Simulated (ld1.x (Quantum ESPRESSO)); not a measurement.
# Ni, PAW: a sweep of the rcutus of the p waves

One potential is built and tested. Then the rcutus of the p waves is changed, to learn what it costs or gains.

Program: ld1.x (Quantum ESPRESSO) 7.5. Reference atom: PBE, scalar-relativistic, spherical and spin-unpolarised. All values are calculated.

1 further run of the same task is left out (it didn't finish).

**1. The atom and the settings**

The settings as typed:

```
element                 : nickel (Ni, Z = 28)
type                    : PAW
frozen core             : [Ne]
valence charge          : 18
reference configuration : 3s2 3p6 3d8 4s2 4p0
partial waves           : 3s (bound): rcut 1.30, rcutus 1.45 bohr; 4s (bound): rcut 1.30, rcutus 1.45 bohr; 3p (bound): rcut 1.10, rcutus 1.22 bohr; 4p (bound, empty): rcut 1.10, rcutus 1.22 bohr; 3d (bound): rcut 1.50, rcutus 1.80 bohr; 3d channel at -0.05 Ry: rcut 1.50, rcutus 1.80 bohr
local potential         : all-electron potential smoothed inside 1.05 bohr (lloc = -2)
core correction         : Bessel-smoothed model core inside 1.10 bohr
augmentation charge     : PSQ, inside the norm-conserving radii
```

An earlier all-electron run gives the scale for the radii.

All-electron outer shells of the reference configuration (PBE, scalar-relativistic, ld1.x):

```csv
shell,level (eV),outermost node (bohr),outermost maximum (bohr)
2s,-981.83,0.07,0.21
2p,-844.68,–,0.16
3s,-111.06,0.30,0.64
3p,-71.39,0.27,0.65
3d,-8.87,–,0.63
4s,-5.64,0.92,2.24
4p,-1.22,1.00,3.17
```

**2. The first potential**

Input file Ni.in:

```
 &input
   title='Ni', zed=28., rel=1, dft='PBE', iswitch=3,
   config='[Ar] 3d8 4s2 4p0',
   nld=3, rlderiv=1.95, eminld=-10.0, emaxld=5.0, deld=0.04
 /
 &inputp
   pseudotype=3, lpaw=.true., tm=.true., lloc=-2, rcloc=1.05,
   nlcc=.true., new_core_ps=.true., rcore=1.10,
   which_augfun='PSQ', rmatch_augfun_nc=.true.,
   file_pseudopw='Ni.UPF', file_wfcaegen='ae.wfc', file_wfcncgen='nc.wfc', file_beta='beta', file_chi='chi', file_wfcusgen='us.wfc'
 /
6
3S  1  0   2.00   0.00  1.30  1.45  0.0
4S  2  0   2.00   0.00  1.30  1.45  0.0
3P  2  1   6.00   0.00  1.10  1.22  0.0
4P  3  1   0.00   0.00  1.10  1.22  0.0
3D  3  2   8.00   0.00  1.50  1.80  0.0
3D  3  2   0.00  -0.05  1.50  1.80  0.0
 &test
   configts(1)='3s2 3p6 3d8 4s2 4p0'
 /
```

Run with:

```
ld1.x < Ni.in > Ni.out
```

Output in Ni.out (without the banner and most projector matrices):

```text
     Program LD1 v.7.5
     --------------------------- All-electron run ----------------------------

     Ni
     scalar relativistic calculation

     atomic number is 28.00
     dft =PBE   lsd =0 sic =0 latt =0  beta=0.20 tr2=1.0E-14
     Exchange-correlation= PBE
                           (   1   4   3   4   0   0   0)
     mesh =1195 r(mesh) =  98.77016 a.u. xmin = -7.00 dx = 0.01250
     1 Ry =  13.60569312 eV, c = 137.03599908

     n l     nl                  e(Ry)          e(Ha)          e(eV)
     1 0     1S 1( 2.00)      -603.5861      -301.7930     -8212.2067
     2 0     2S 1( 2.00)       -72.1633       -36.0817      -981.8319
     2 1     2P 1( 6.00)       -62.0831       -31.0415      -844.6830
     3 0     3S 1( 2.00)        -8.1627        -4.0813      -111.0590
     3 1     3P 1( 6.00)        -5.2469        -2.6235       -71.3877
     3 2     3D 1( 8.00)        -0.6522        -0.3261        -8.8739
     4 0     4S 1( 2.00)        -0.4147        -0.2074        -5.6426
     4 1     4P 1( 0.00)        -0.0900        -0.0450        -1.2251

     final scf error:  5.8E-15 reached in  36 iterations

     Etot =   -3041.077413 Ry,   -1520.538706 Ha,  -41375.966038 eV

     Ekin =    3083.311555 Ry,    1541.655777 Ha,   41950.590818 eV
     Encl =   -7298.922555 Ry,   -3649.461277 Ha,  -99306.900411 eV
     Eh   =    1300.991314 Ry,     650.495657 Ha,   17700.888570 eV
     Exc  =    -126.457726 Ry,     -63.228863 Ha,   -1720.545015 eV

     normalization and overlap integrals

     s(1S/1S) =  1.000000  <r> =   0.0541  <r2> =    0.0039  r(max) =   0.0353
     s(2S/2S) =  1.000000  <r> =   0.2449  <r2> =    0.0708  r(max) =   0.2055
     s(2P/2P) =  1.000000  <r> =   0.2153  <r2> =    0.0569  r(max) =   0.1641
     s(3S/3S) =  1.000000  <r> =   0.7400  <r2> =    0.6327  r(max) =   0.6410
     s(3P/3P) =  1.000000  <r> =   0.7785  <r2> =    0.7159  r(max) =   0.6491
     s(3D/3D) =  1.000000  <r> =   1.0109  <r2> =    1.3884  r(max) =   0.6331
     s(4S/4S) =  1.000000  <r> =   2.8073  <r2> =    9.2343  r(max) =   2.2374
     s(4P/4P) =  1.000000  <r> =   4.3854  <r2> =   23.4935  r(max) =   3.1750

     ------------------------ End of All-electron run ------------------------

     --------------------- Generating PAW atomic setup --------------------

      Generating local potential from pseudized AE potential:
      Matching radius rcloc =   1.0500
      Enforcing V''(0)=0 (lloc=-2)

      Local pseudo, rcloc= 1.044 Estimated cut-off energy=    29.11 Ry

      Computing core charge for nlcc:

       r > 1.11 : true rho core
      Core charge pseudized with two Bessel functions
      Integrated core pseudo-charge :   0.01
      Wfc-us  3S rcutus= 1.445  Estimated cut-off energy=    26.93 Ry
      Wfc-us  4S rcutus= 1.445  Estimated cut-off energy=    55.60 Ry
      Wfc-us  3P rcutus= 1.213  Estimated cut-off energy=    56.78 Ry
      Wfc-us  4P rcutus= 1.213  Estimated cut-off energy=   103.95 Ry
      Wfc-us  3D rcutus= 1.809  Estimated cut-off energy=    35.99 Ry
      Wfc-us  3D rcutus= 1.809  Estimated cut-off energy=    56.35 Ry

     Required augmentation: PSQ   radius:    1.800000

     Q pseudized with Bessel functions
     Expected ecutrho=     274.6360 due to l1=  1   l2=  2

     Estimated PAW energy = -428.645307 Ryd

     The PAW screened D coefficients
    -1.04197     2.47999     0.00000     0.00000     0.00000     0.00000
     2.47999     1.03285     0.00000     0.00000     0.00000     0.00000
     0.00000     0.00000    -3.66049    -0.42836     0.00000     0.00000
     0.00000     0.00000    -0.42836    -0.19580     0.00000     0.00000
     0.00000     0.00000     0.00000     0.00000    -1.16363    -0.59695
     0.00000     0.00000     0.00000     0.00000    -0.59695    -0.40228

     The PAW descreened D coefficients (US)
     2.04894    -0.36828     0.00000     0.00000     0.00000     0.00000
    -0.36828    -2.39244     0.00000     0.00000     0.00000     0.00000
     0.00000     0.00000    -0.16629    -0.67187     0.00000     0.00000
     0.00000     0.00000    -0.67187    -0.45578     0.00000     0.00000
     0.00000     0.00000     0.00000     0.00000     6.17516     3.52143
     0.00000     0.00000     0.00000     0.00000     3.52143     1.93427

     ------------------- End of pseudopotential generation -------------------

     [... the all-electron block is printed once more ...]


     Computing logarithmic derivative in   1.96220
     Computing logarithmic derivative in   1.96220
     Computing the partial wave expansion
     R is outside the sphere for l=    0 j= 0.00
     R is outside the sphere for l=    0 j= 0.00
     R is outside the sphere for l=    1 j= 0.00
     R is outside the sphere for l=    1 j= 0.00
     R is outside the sphere for l=    2 j= 0.00
     R is outside the sphere for l=    2 j= 0.00

     ---------------------- Testing the pseudopotential ----------------------

     Ni
     scalar relativistic calculation

     atomic number is 28.00   valence charge is 18.00
     dft = SLA  PW   PBX  PBC   lsd =0 sic =0 latt =0  beta=0.20 tr2=1.0E-14
     mesh =1195 r(mesh) =  98.77016 xmin = -7.00 dx = 0.01250

     n l     nl             e AE (Ry)        e PS (Ry)    De AE-PS (Ry)
     1 0     3S   1( 2.00)       -8.16269       -8.16264       -0.00005
     2 1     3P   1( 6.00)       -5.24690       -5.24686       -0.00004
     3 2     3D   1( 8.00)       -0.65222       -0.65219       -0.00003
     2 0     4S   1( 2.00)       -0.41473       -0.41472       -0.00001
     3 1     4P   1( 0.00)       -0.09004       -0.09004       -0.00001

     eps = 6.1E-16  iter =  6

     Etot =   -3041.077413 Ry,   -1520.538706 Ha,  -41375.966038 eV
     Etotps =  -428.645305 Ry,    -214.322652 Ha,   -5832.016477 eV

     Ekin =     380.268446 Ry,     190.134223 Ha,    5173.815786 eV
     Encl =    -978.863238 Ry,    -489.431619 Ha,  -13318.112830 eV
     Ehrt =     296.407326 Ry,     148.203663 Ha,    4032.827120 eV
     Ecxc =    -126.457839 Ry,     -63.228920 Ha,   -1720.546553 eV
     (Ecc =      -0.002022 Ry,      -0.001011 Ha,      -0.027506 eV)

     ---------------------- End of pseudopotential test ----------------------
```

It took 2.1 s on 1 thread, shared host. This counts the later configuration tests of the new file too.

Partial waves on a coarse radial grid (AE all-electron, PS pseudo):

| r (bohr) | 3d AE | 3d PS | 4s AE | 4s PS |
| --- | --- | --- | --- | --- |
| 0.090 | 0.0743 | 0.0010 | -0.0600 | 0.2484 |
| 0.180 | 0.3022 | 0.0079 | -0.1629 | 0.4680 |
| 0.270 | 0.5571 | 0.0256 | -0.0417 | 0.6348 |
| 0.360 | 0.7603 | 0.0575 | 0.1217 | 0.7325 |
| 0.450 | 0.8934 | 0.1047 | 0.2337 | 0.7552 |
| 0.540 | 0.9625 | 0.1661 | 0.2745 | 0.7072 |
| 0.630 | 0.9819 | 0.2382 | 0.2554 | 0.6016 |
| 0.720 | 0.9674 | 0.3160 | 0.1956 | 0.4573 |
| 0.810 | 0.9318 | 0.3933 | 0.1125 | 0.2947 |
| 0.900 | 0.8842 | 0.4638 | 0.0190 | 0.1327 |
| 0.990 | 0.8308 | 0.5219 | -0.0760 | -0.0150 |
| 1.080 | 0.7755 | 0.5636 | -0.1672 | -0.1408 |
| 1.170 | 0.7206 | 0.5868 | -0.2513 | -0.2433 |
| 1.260 | 0.6677 | 0.5914 | -0.3267 | -0.3256 |
| 1.350 | 0.6174 | 0.5795 | -0.3929 | -0.3930 |
| 1.440 | 0.5703 | 0.5549 | -0.4499 | -0.4499 |
| 1.530 | 0.5264 | 0.5219 | -0.4981 | -0.4981 |
| 1.620 | 0.4858 | 0.4851 | -0.5380 | -0.5380 |
| 1.710 | 0.4482 | 0.4482 | -0.5704 | -0.5704 |
| 1.800 | 0.4136 | 0.4136 | -0.5960 | -0.5960 |
| 1.890 | 0.3817 | 0.3817 | -0.6154 | -0.6154 |
| 1.980 | 0.3524 | 0.3524 | -0.6294 | -0.6294 |
| 2.070 | 0.3255 | 0.3255 | -0.6386 | -0.6386 |
| 2.160 | 0.3007 | 0.3007 | -0.6435 | -0.6435 |
| 2.250 | 0.2779 | 0.2779 | -0.6447 | -0.6447 |
| 2.340 | 0.2568 | 0.2568 | -0.6427 | -0.6427 |

**3. Transferability test**

Input file Ni.test.in:

```
 &input
   title='Ni', zed=28., rel=1, dft='PBE', iswitch=2,
   config='[Ar] 3d8 4s2 4p0'
 /
 &test
   file_pseudo='Ni.UPF', nconf=8,
   configts(1)='3s2 3p6 3d8 4s2 4p0',
   configts(2)='3s2 3p6 3d8 4s1 4p0',
   configts(3)='3s2 3p6 3d8 4s0 4p0',
   configts(4)='3s2 3p6 3d7 4s0 4p0',
   configts(5)='3s2 3p6 3d7 4s2 4p0',
   configts(6)='3s2 3p6 3d9 4s1 4p0',
   configts(7)='3s2 3p6 3d8.5 4s1.5 4p0',
   configts(8)='3s2 3p6 3d8 4s1 4p1'
 /
```

Run with:

```
ld1.x < Ni.test.in > Ni.test.out
```

Ni.test.out, the pseudopotential blocks, each with the warnings that came before it:

```text
     ---------------------- Testing the pseudopotential ----------------------

     Ni
     scalar relativistic calculation

     atomic number is 28.00   valence charge is 18.00
     dft =SLA  PW   PBX  PBC   lsd =0 sic =0 latt =0  beta=0.20 tr2=1.0E-14
     mesh =1195 r(mesh) =  98.77016 xmin = -7.00 dx = 0.01250

     n l     nl             e AE (Ry)        e PS (Ry)    De AE-PS (Ry)
     1 0     3S   1( 2.00)       -8.16269       -8.16264       -0.00005
     2 1     3P   1( 6.00)       -5.24690       -5.24686       -0.00004
     3 2     3D   1( 8.00)       -0.65222       -0.65219       -0.00003
     2 0     4S   1( 2.00)       -0.41473       -0.41472       -0.00001
     3 1     4P   1( 0.00)       -0.09004       -0.09004       -0.00001

     eps = 6.0E-16  iter =  6

     Etot =   -3041.077413 Ry,   -1520.538706 Ha,  -41375.966038 eV
     Etotps =  -428.645305 Ry,    -214.322652 Ha,   -5832.016477 eV

     Ekin =     380.268446 Ry,     190.134223 Ha,    5173.815786 eV
     Encl =    -978.863238 Ry,    -489.431619 Ha,  -13318.112830 eV
     Ehrt =     296.407326 Ry,     148.203663 Ha,    4032.827120 eV
     Ecxc =    -126.457839 Ry,     -63.228920 Ha,   -1720.546553 eV
     (Ecc =      -0.002022 Ry,      -0.001011 Ha,      -0.027506 eV)

     ---------------------- End of pseudopotential test ----------------------

     ---------------------- Testing the pseudopotential ----------------------

     Ni
     [...]
     n l     nl             e AE (Ry)        e PS (Ry)    De AE-PS (Ry)
     1 0     3S   1( 2.00)       -8.83216       -8.83143       -0.00074
     2 1     3P   1( 6.00)       -5.91742       -5.91678       -0.00063
     3 2     3D   1( 8.00)       -1.31740       -1.31688       -0.00052
     2 0     4S   1( 1.00)       -0.96899       -0.96912        0.00013
     3 1     4P   1( 0.00)       -0.55731       -0.55737        0.00006

     eps = 1.2E-15  iter = 10

     Etot =   -3040.392221 Ry,   -1520.196111 Ha,  -41366.643535 eV
     Etotps =  -427.959991 Ry,    -213.979996 Ha,   -5822.692310 eV
     dEtot_ae =       0.685191 Ry
     dEtot_ps =       0.685314 Ry,   Delta E=      -0.000122 Ry

     [...]
     ---------------------- End of pseudopotential test ----------------------

     ---------------------- Testing the pseudopotential ----------------------

     Ni
     [...]
     n l     nl             e AE (Ry)        e PS (Ry)    De AE-PS (Ry)
     1 0     3S   1( 2.00)       -9.60968       -9.60806       -0.00162
     2 1     3P   1( 6.00)       -6.69549       -6.69403       -0.00146
     3 2     3D   1( 8.00)       -2.08483       -2.08355       -0.00128
     2 0     4S   1( 0.00)       -1.59120       -1.59162        0.00042
     3 1     4P   1( 0.00)       -1.10409       -1.10435        0.00026

     eps = 8.5E-15  iter = 11

     Etot =   -3039.116953 Ry,   -1519.558476 Ha,  -41349.292622 eV
     Etotps =  -426.684338 Ry,    -213.342169 Ha,   -5805.336169 eV
     dEtot_ae =       1.960460 Ry
     dEtot_ps =       1.960966 Ry,   Delta E=      -0.000507 Ry

     [...]
     ---------------------- End of pseudopotential test ----------------------

     Warning: n=1, l=0 expected 0 nodes, found 1
     Warning: n=2, l=1 expected 0 nodes, found 1
     Warning: n=3, l=2 expected 0 nodes, found 1
     ---------------------- Testing the pseudopotential ----------------------

     Ni
     [...]
     n l     nl             e AE (Ry)        e PS (Ry)    De AE-PS (Ry)
     1 0     3S   1( 2.00)      -11.06764      -11.07204        0.00440
     2 1     3P   1( 6.00)       -8.13681       -8.14111        0.00430
     3 2     3D   1( 7.00)       -3.45909       -3.46289        0.00380
     2 0     4S   1( 0.00)       -2.46040       -2.46036       -0.00005
     3 1     4P   1( 0.00)       -1.87049       -1.87038       -0.00011

     eps = 7.2E-15  iter = 18

     Etot =   -3036.363194 Ry,   -1518.181597 Ha,  -41311.825830 eV
     Etotps =  -423.929799 Ry,    -211.964900 Ha,   -5767.858756 eV
     dEtot_ae =       4.714218 Ry
     dEtot_ps =       4.715506 Ry,   Delta E=      -0.001287 Ry

     [...]
     ---------------------- End of pseudopotential test ----------------------
```

4 tests gave no usable energy difference (3s2 3p6 3d7 4s2 4p0; 3s2 3p6 3d9 4s1 4p0; 3s2 3p6 3d8.5 4s1.5 4p0; 3s2 3p6 3d8 4s1 4p1); the test run stopped with "negative rho".

Energies count from the reference configuration 3s2 3p6 3d8 4s2 4p0; the error is all-electron less pseudo. A star marks tests that logged a warning.

| valence configuration | charge | ΔE all-electron (eV) | error AE − PS (meV) |
| --- | --- | --- | --- |
| 3s2 3p6 3d8 4s1 4p0 | +1 | 9.322 | -1.7 |
| 3s2 3p6 3d8 4s0 4p0 | +2 | 26.673 | -6.9 |
| 3s2 3p6 3d7 4s0 4p0 * | +3 | 64.140 | -18 |

**4. Logarithmic derivatives**

Taken from the files of the generation run. The phase is arctan(r·u′/u) with u = r·R, unwrapped, with energies in Ry. A pole is an energy at which the radial function vanishes at the test radius. The pseudo phase is shifted by a multiple of π to meet the all-electron one at the reference energy. Levels narrower than the energy grid can be missing from the poles. The last column is the largest difference on the grid between −1 and +1 Ry.

| channel | radius (bohr) | reference (Ry) | poles AE | poles PS | window around the reference with phases within 0.05 rad (Ry) | largest difference near zero (rad) |
| --- | --- | --- | --- | --- | --- | --- |
| s | 1.96 | -0.41 | -8.12, 4.39 | -8.12, 4.38 | the whole range | 0.000 |
| p | 1.96 | -0.09 | -5.16 | -5.16 | the whole range | 0.000 |
| d | 1.96 | -0.65 | -0.32 | -0.32 | the whole range | 0.000 |

Phases (rad) along the scan:

| E (Ry) | d AE | d PS | p AE | p PS |
| --- | --- | --- | --- | --- |
| -10.00 | 1.412 | 1.412 | 1.401 | 1.401 |
| -9.52 | 1.408 | 1.408 | 1.395 | 1.395 |
| -9.04 | 1.404 | 1.404 | 1.390 | 1.390 |
| -8.56 | 1.400 | 1.400 | 1.383 | 1.383 |
| -8.08 | 1.395 | 1.395 | 1.376 | 1.376 |
| -7.60 | 1.389 | 1.389 | 1.368 | 1.368 |
| -7.12 | 1.384 | 1.384 | 1.357 | 1.357 |
| -6.64 | 1.377 | 1.377 | 1.343 | 1.343 |
| -6.16 | 1.370 | 1.370 | 1.319 | 1.319 |
| -5.68 | 1.362 | 1.362 | 1.253 | 1.253 |
| -5.20 | 1.353 | 1.353 | -1.505 | -1.505 |
| -4.72 | 1.342 | 1.342 | -1.750 | -1.750 |
| -4.24 | 1.329 | 1.329 | -1.790 | -1.790 |
| -3.76 | 1.314 | 1.314 | -1.816 | -1.816 |
| -3.28 | 1.295 | 1.295 | -1.840 | -1.840 |
| -2.80 | 1.270 | 1.270 | -1.866 | -1.866 |
| -2.32 | 1.233 | 1.233 | -1.897 | -1.897 |
| -1.84 | 1.173 | 1.173 | -1.935 | -1.935 |
| -1.36 | 1.034 | 1.033 | -1.985 | -1.985 |
| -0.88 | 0.191 | 0.190 | -2.054 | -2.054 |
| -0.40 | -1.505 | -1.505 | -2.156 | -2.156 |
| 0.08 | -1.733 | -1.733 | -2.321 | -2.321 |
| 0.56 | -1.835 | -1.835 | -2.609 | -2.609 |
| 1.04 | -1.920 | -1.920 | -3.100 | -3.101 |
| 1.52 | -2.018 | -2.018 | -3.676 | -3.676 |
| 2.00 | -2.156 | -2.156 | -4.072 | -4.072 |
| 2.48 | -2.384 | -2.384 | -4.295 | -4.296 |
| 2.96 | -2.800 | -2.797 | -4.428 | -4.428 |
| 3.44 | -3.422 | -3.416 | -4.514 | -4.515 |
| 3.92 | -3.937 | -3.929 | -4.575 | -4.575 |
| 4.40 | -4.223 | -4.217 | -4.620 | -4.621 |
| 4.88 | -4.384 | -4.378 | -4.657 | -4.658 |

**5. Cutoff and ghost test in a Bessel basis**

This step uses the generator's waves and projectors in a separate script. Basis: spherical Bessel functions vanishing at 20 bohr, q² up to the cutoff; potential fixed at the reference.

All-electron valence levels (Ry): 3s -8.1627, 4s -0.4147, 3p -5.2469, 4p -0.0900, 3d -0.6522. The lowest levels of each channel (Ry) by cutoff; the last column sums, over occupied levels, occupation times the distance from the level at 400 Ry. A positive value at high cutoff is not a bound level.

| cutoff (Ry) | s #1 | s #2 | p #1 | p #2 | d #1 | f #1 | Σ f·Δε (mRy) |
| --- | --- | --- | --- | --- | --- | --- | --- |
| 8 | -7.6476 | -0.2607 | -2.4506 | -0.0187 | -0.0809 | 0.1130 | 22687.0 |
| 15 | -8.0761 | -0.3114 | -4.2730 | -0.0497 | -0.5183 | 0.1130 | 7294.8 |
| 21 | -8.1501 | -0.3411 | -4.8062 | -0.0614 | -0.6290 | 0.1130 | 3002.8 |
| 35 | -8.1619 | -0.3945 | -5.1993 | -0.0752 | -0.6518 | 0.1130 | 331.6 |
| 50 | -8.1625 | -0.4141 | -5.2427 | -0.0814 | -0.6521 | 0.1130 | 27.8 |
| 60 | -8.1626 | -0.4143 | -5.2458 | -0.0850 | -0.6522 | 0.1130 | 8.5 |
| 70 | -8.1626 | -0.4144 | -5.2459 | -0.0881 | -0.6522 | 0.1130 | 7.2 |
| 90 | -8.1627 | -0.4147 | -5.2466 | -0.0899 | -0.6522 | 0.1130 | 2.3 |
| 100 | -8.1627 | -0.4147 | -5.2468 | -0.0899 | -0.6522 | 0.1130 | 1.0 |
| 120 | -8.1627 | -0.4147 | -5.2468 | -0.0900 | -0.6522 | 0.1130 | 0.8 |
| 400 | -8.1627 | -0.4148 | -5.2469 | -0.0900 | -0.6522 | 0.1130 | 0.0 |

The sum stays within 10 mRy from 60 Ry and within 1 mRy from 100 Ry. The sum leaves out empty levels, which can need more. Ghost test: no level below the all-electron spectrum of its channel (s, p, d, f tested).

[end of part 1 of 2]
